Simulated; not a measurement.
# Alloy of MgO and CdO (48 of 64 Mg sites exchanged), 128 atoms, part 2 of 2

PAW. The steps go on from the part before.

## Step 3: HSE06 single point

File in.yaml:

```yaml
crystal:
  lattice:
    - [0.000000, 9.181683, 9.181683]
    - [9.181683, 0.000000, 9.181683]
    - [9.181683, 9.181683, 0.000000]
  atoms:
    - { symbol: O, position: [0.365498, 0.120526, 0.144753] }
    - { symbol: O, position: [0.874999, 0.125829, 0.124654] }
    - { symbol: O, position: [0.124418, 0.369821, 0.363963] }
    - { symbol: O, position: [0.376795, 0.624312, 0.124748] }
    - { symbol: O, position: [0.377175, 0.125126, 0.622645] }
    - { symbol: O, position: [0.636723, 0.368020, 0.381926] }
    - { symbol: O, position: [0.875425, 0.609718, 0.140595] }
    - { symbol: O, position: [0.870448, 0.132499, 0.613228] }
    - { symbol: O, position: [0.123739, 0.892662, 0.375461] }
    - { symbol: O, position: [0.124713, 0.373186, 0.878036] }
    - { symbol: O, position: [0.375617, 0.627945, 0.621974] }
    - { symbol: O, position: [0.619059, 0.879210, 0.372759] }
    - { symbol: O, position: [0.631263, 0.367238, 0.867016] }
    - { symbol: O, position: [0.869083, 0.630963, 0.617082] }
    - { symbol: O, position: [0.131202, 0.882055, 0.867797] }
    - { symbol: O, position: [0.624038, 0.875298, 0.878395] }
    - { symbol: O, position: [0.125068, 0.374466, 0.140105] }
    - { symbol: O, position: [0.372770, 0.126401, 0.361521] }
    - { symbol: O, position: [0.624249, 0.373741, 0.124035] }
    - { symbol: O, position: [0.869892, 0.118488, 0.393400] }
    - { symbol: O, position: [0.113975, 0.864492, 0.137276] }
    - { symbol: O, position: [0.131442, 0.383091, 0.614181] }
    - { symbol: O, position: [0.367289, 0.617777, 0.382493] }
    - { symbol: O, position: [0.616590, 0.883752, 0.133322] }
    - { symbol: O, position: [0.378289, 0.125296, 0.874878] }
    - { symbol: O, position: [0.645992, 0.369059, 0.617296] }
    - { symbol: O, position: [0.873958, 0.623467, 0.378001] }
    - { symbol: O, position: [0.867128, 0.133900, 0.862992] }
    - { symbol: O, position: [0.112791, 0.885330, 0.616386] }
    - { symbol: O, position: [0.383768, 0.630167, 0.866966] }
    - { symbol: O, position: [0.634173, 0.869996, 0.614919] }
    - { symbol: O, position: [0.875040, 0.627248, 0.872576] }
    - { symbol: O, position: [0.128599, 0.119048, 0.370823] }
    - { symbol: O, position: [0.367984, 0.368812, 0.131981] }
    - { symbol: O, position: [0.625657, 0.126021, 0.389529] }
    - { symbol: O, position: [0.868262, 0.380494, 0.133874] }
    - { symbol: O, position: [0.125473, 0.623152, 0.375512] }
    - { symbol: O, position: [0.366924, 0.880935, 0.133384] }
    - { symbol: O, position: [0.133600, 0.116073, 0.868014] }
    - { symbol: O, position: [0.378574, 0.372210, 0.610892] }
    - { symbol: O, position: [0.637240, 0.610732, 0.378093] }
    - { symbol: O, position: [0.881699, 0.868486, 0.132410] }
    - { symbol: O, position: [0.633040, 0.133747, 0.864122] }
    - { symbol: O, position: [0.863791, 0.374207, 0.622020] }
    - { symbol: O, position: [0.125952, 0.626634, 0.873374] }
    - { symbol: O, position: [0.376123, 0.875572, 0.637688] }
    - { symbol: O, position: [0.616494, 0.634195, 0.867323] }
    - { symbol: O, position: [0.873689, 0.889917, 0.609437] }
    - { symbol: O, position: [0.129929, 0.118320, 0.131567] }
    - { symbol: O, position: [0.616548, 0.117026, 0.134828] }
    - { symbol: O, position: [0.107859, 0.623444, 0.143071] }
    - { symbol: O, position: [0.136100, 0.117449, 0.631383] }
    - { symbol: O, position: [0.379544, 0.372139, 0.388411] }
    - { symbol: O, position: [0.632719, 0.616679, 0.137258] }
    - { symbol: O, position: [0.628883, 0.132104, 0.606441] }
    - { symbol: O, position: [0.865179, 0.387803, 0.374276] }
    - { symbol: O, position: [0.133243, 0.617039, 0.615641] }
    - { symbol: O, position: [0.376440, 0.886019, 0.363776] }
    - { symbol: O, position: [0.375621, 0.376690, 0.872058] }
    - { symbol: O, position: [0.631673, 0.635671, 0.614347] }
    - { symbol: O, position: [0.867656, 0.865233, 0.380581] }
    - { symbol: O, position: [0.876931, 0.374251, 0.874401] }
    - { symbol: O, position: [0.376589, 0.876042, 0.860905] }
    - { symbol: O, position: [0.874703, 0.872578, 0.877834] }
    - { symbol: Cd, position: [0.999674, 0.999840, 0.998328] }
    - { symbol: Cd, position: [0.497948, 0.004327, 0.003327] }
    - { symbol: Cd, position: [0.000875, 0.498037, 0.004837] }
    - { symbol: Cd, position: [0.500227, 0.497652, 0.997888] }
    - { symbol: Cd, position: [0.499631, 0.000985, 0.498798] }
    - { symbol: Cd, position: [0.751335, 0.248457, 0.255322] }
    - { symbol: Cd, position: [0.999017, 0.497538, 0.497761] }
    - { symbol: Cd, position: [0.246140, 0.751798, 0.253712] }
    - { symbol: Cd, position: [0.251814, 0.248955, 0.747859] }
    - { symbol: Cd, position: [0.504788, 0.495701, 0.500466] }
    - { symbol: Cd, position: [0.750208, 0.747843, 0.253422] }
    - { symbol: Cd, position: [0.249628, 0.753942, 0.747545] }
    - { symbol: Cd, position: [0.750167, 0.753554, 0.745380] }
    - { symbol: Cd, position: [0.996032, 0.997772, 0.256660] }
    - { symbol: Cd, position: [0.249972, 0.248988, 0.006451] }
    - { symbol: Cd, position: [0.748257, 0.247796, 0.999239] }
    - { symbol: Cd, position: [0.248053, 0.749080, 0.001421] }
    - { symbol: Cd, position: [0.998168, 0.003515, 0.746015] }
    - { symbol: Cd, position: [0.252298, 0.249444, 0.495425] }
    - { symbol: Cd, position: [0.503532, 0.496237, 0.254586] }
    - { symbol: Cd, position: [0.749955, 0.748043, 0.007154] }
    - { symbol: Cd, position: [0.503944, 0.999970, 0.744476] }
    - { symbol: Cd, position: [0.999411, 0.501988, 0.745649] }
    - { symbol: Cd, position: [0.249695, 0.753902, 0.496120] }
    - { symbol: Cd, position: [0.507193, 0.501087, 0.742753] }
    - { symbol: Cd, position: [0.002255, 0.247683, 0.002652] }
    - { symbol: Cd, position: [0.497944, 0.247266, 0.002141] }
    - { symbol: Cd, position: [0.747044, 0.999481, 0.254936] }
    - { symbol: Cd, position: [0.999889, 0.748062, 0.003669] }
    - { symbol: Cd, position: [0.999627, 0.248759, 0.496422] }
    - { symbol: Cd, position: [0.249373, 0.497561, 0.253275] }
    - { symbol: Cd, position: [0.497367, 0.752411, 0.000659] }
    - { symbol: Cd, position: [0.749467, 0.004082, 0.744863] }
    - { symbol: Cd, position: [0.000354, 0.752705, 0.496415] }
    - { symbol: Cd, position: [0.252308, 0.497958, 0.746124] }
    - { symbol: Cd, position: [0.501198, 0.752139, 0.497707] }
    - { symbol: Cd, position: [0.748827, 0.501595, 0.746561] }
    - { symbol: Cd, position: [0.250460, 0.996145, 0.000453] }
    - { symbol: Cd, position: [0.750158, 0.000083, 0.001626] }
    - { symbol: Cd, position: [0.996395, 0.250166, 0.256052] }
    - { symbol: Cd, position: [0.248538, 0.502545, 0.002539] }
    - { symbol: Cd, position: [0.251127, 0.999287, 0.500058] }
    - { symbol: Cd, position: [0.498784, 0.248112, 0.255569] }
    - { symbol: Cd, position: [0.748089, 0.502243, 0.999709] }
    - { symbol: Cd, position: [0.001032, 0.252147, 0.744827] }
    - { symbol: Cd, position: [0.499648, 0.747127, 0.255383] }
    - { symbol: Cd, position: [0.504921, 0.252056, 0.741667] }
    - { symbol: Cd, position: [0.999345, 0.751816, 0.744323] }
    - { symbol: Mg, position: [0.997165, 0.005081, 0.496382] }
    - { symbol: Mg, position: [0.247724, 0.247498, 0.251517] }
    - { symbol: Mg, position: [0.750688, 0.252599, 0.743163] }
    - { symbol: Mg, position: [0.495322, 0.001864, 0.251726] }
    - { symbol: Mg, position: [0.997069, 0.497748, 0.253915] }
    - { symbol: Mg, position: [0.751577, 0.250789, 0.498549] }
    - { symbol: Mg, position: [0.751036, 0.748633, 0.500747] }
    - { symbol: Mg, position: [0.247529, 0.003018, 0.253153] }
    - { symbol: Mg, position: [0.254059, 0.998142, 0.748945] }
    - { symbol: Mg, position: [0.502774, 0.248327, 0.501078] }
    - { symbol: Mg, position: [0.752626, 0.495949, 0.257068] }
    - { symbol: Mg, position: [0.748059, 0.002649, 0.501201] }
    - { symbol: Mg, position: [0.995869, 0.746158, 0.255075] }
    - { symbol: Mg, position: [0.252837, 0.497570, 0.498546] }
    - { symbol: Mg, position: [0.754096, 0.498107, 0.495881] }
    - { symbol: Mg, position: [0.501479, 0.753313, 0.745968] }
kpoints:
  mp_grid: { grid: [1, 1, 1] }
hamiltonian:
  xc: hse06
scf:
  occupations: { method: fermi_dirac, width: 0.01 }
output:
  forces: true
  eigenvalues: true
  populations: true
  eigenstates: { kpoints: [[0, 0, 0]], e_range: [-6.0, 6.0], localisation: true }
```

Run with:

```sh
> dft run in.yaml --threads 8 --pin off --max-ram 118750MiB --runs-dir r --events-out ev --progress --plain --backend cuda --devices 0,
```

From the report of the run (the log itself wasn't saved):

| item | value |
| --- | --- |
| plane waves | 30395 |
| k points | 1 |
| bands | 903 |
| electrons | 1504 |
| SCF iterations | 24 |
| outer exchange loops | 3 |
| free energy (eV) | -463495.5844 |
| E at zero smearing (eV) | -463495.5844 |
| Fermi energy (eV) | 11.836 |
| largest force (eV/Å) | 0.127 on atom 127 |

Run time: 1.9 min. Hardware: 1 × NVIDIA GB300 Max-Q with 8 threads of Arm Neoverse-V2, shared host; peak host memory 7.3 GiB.

The semilocal start had a very small gap; under exact exchange a lower state may exist.

Spacing of the frontier levels at the Γ point alone: 1.42 eV (11.127 to 12.544 eV).

The states next to the gap (eigenstates.tsv), from the top filled level:

| level (eV) | spin | filling | atoms sharing it | main element | its share | largest atom |
| --- | --- | --- | --- | --- | --- | --- |
| -0.33 | both | 2.00 | 19.7 | O | 0.82 | O33 (0.16) |
| -0.28 | both | 2.00 | 23.4 | O | 0.81 | O58 (0.10) |
| -0.23 | both | 2.00 | 28.1 | O | 0.81 | O14 (0.10) |
| -0.23 | both | 2.00 | 30.6 | O | 0.81 | – |
| -0.13 | both | 2.00 | 38.6 | O | 0.81 | – |
| -0.12 | both | 2.00 | 31.7 | O | 0.81 | – |
| 0.00 | both | 2.00 | 22.2 | O | 0.80 | – |
| 1.42 | both | 0.00 | 121.8 | O | 0.48 | – |

The largest force by HSE06 is 0.13 eV/Å, on Mg127: the geometry is not this level's minimum.

## Step 4: Single point with r²SCAN

Edit in.yaml of step 3 so:

```diff
@@ -137,3 +137,3 @@
 hamiltonian:
-  xc: hse06
+  xc: r2scan
 scf:
```

Run with:

```sh
> dft run in.yaml --threads 8 --pin off --max-ram 118750MiB --runs-dir r --events-out ev --progress --plain --backend cuda --devices 0,
```

The log of this run was not kept. Its report gave:

| item | value |
| --- | --- |
| plane waves | 39237 |
| k points | 1 |
| bands | 903 |
| electrons | 1504 |
| SCF iterations | 9 |
| free energy (eV) | -464125.6072 |
| E at zero smearing (eV) | -464125.6072 |
| Fermi energy (eV) | 12.144 |
| largest force (eV/Å) | 0.082 on atom 127 |

Wall time 8.5 s (1 × NVIDIA GB300 Max-Q with 8 threads of Arm Neoverse-V2, shared host); peak host memory 5 GiB.

Spacing of the frontier levels at the Γ point alone: 0.58 eV (11.856 to 12.433 eV).

Frontier states and how far they spread:

| level (eV) | spin | filling | atoms sharing it | main element | its share | largest atom |
| --- | --- | --- | --- | --- | --- | --- |
| -0.32 | both | 2.00 | 46.0 | O | 0.81 | – |
| -0.27 | both | 2.00 | 23.7 | O | 0.80 | – |
| -0.22 | both | 2.00 | 26.8 | O | 0.80 | O14 (0.10) |
| -0.22 | both | 2.00 | 29.8 | O | 0.80 | – |
| -0.13 | both | 2.00 | 32.3 | O | 0.80 | – |
| -0.12 | both | 2.00 | 25.7 | O | 0.80 | O27 (0.11) |
| 0.00 | both | 2.00 | 22.6 | O | 0.79 | – |
| 0.58 | both | 0.00 | 122.3 | O | 0.48 | – |

Forces by r²SCAN reach 0.08 eV/Å at most on these atoms (on Mg127).

## Step 5: What came out

This closing draws on all 2 parts. Changes of volume or cell count from the first structure of part 1.

```
             level           time   k points  top filled to lowest empty (eV)
PBEsol, relaxation     15 s (GPU)  (½, ½, ½)                             1.41
             HSE06  1.9 min (GPU)          Γ                             1.42
            r²SCAN    8.5 s (GPU)          Γ                             0.58
```

```
     quantity                                                                         value
   relaxation                                              8 recorded steps, 5.80 eV gained
largest shift                                                                  0.25 Å (O26)
 relaxed cell  a = 12.985 Å, b = 12.985 Å, c = 12.985 Å, α = 60.00°, β = 60.00°, γ = 60.00°
   mean bonds                                                      Cd–O 2.332, Mg–O 2.197 Å
```

**In words.** Relaxation gains 5.80 eV, with shifts up to 0.25 Å (O26), while the volume changes by +1.3 %. Part of this undoes the random shake of the start. The mean lengths of the listed bonds run from Mg–O 2.20 Å to Cd–O 2.33 Å. At the same k points, r²SCAN gives a spacing 0.84 eV smaller than the 1.42 eV of HSE06. The relaxation ran on other k points, so part of any difference from the later rows can come from the mesh. Exact exchange costs time: HSE06 ran about 13 times as long as r²SCAN on the same kind of device. With one k point the spacing samples only the states that fold onto it, so it can exceed the gap over the zone.
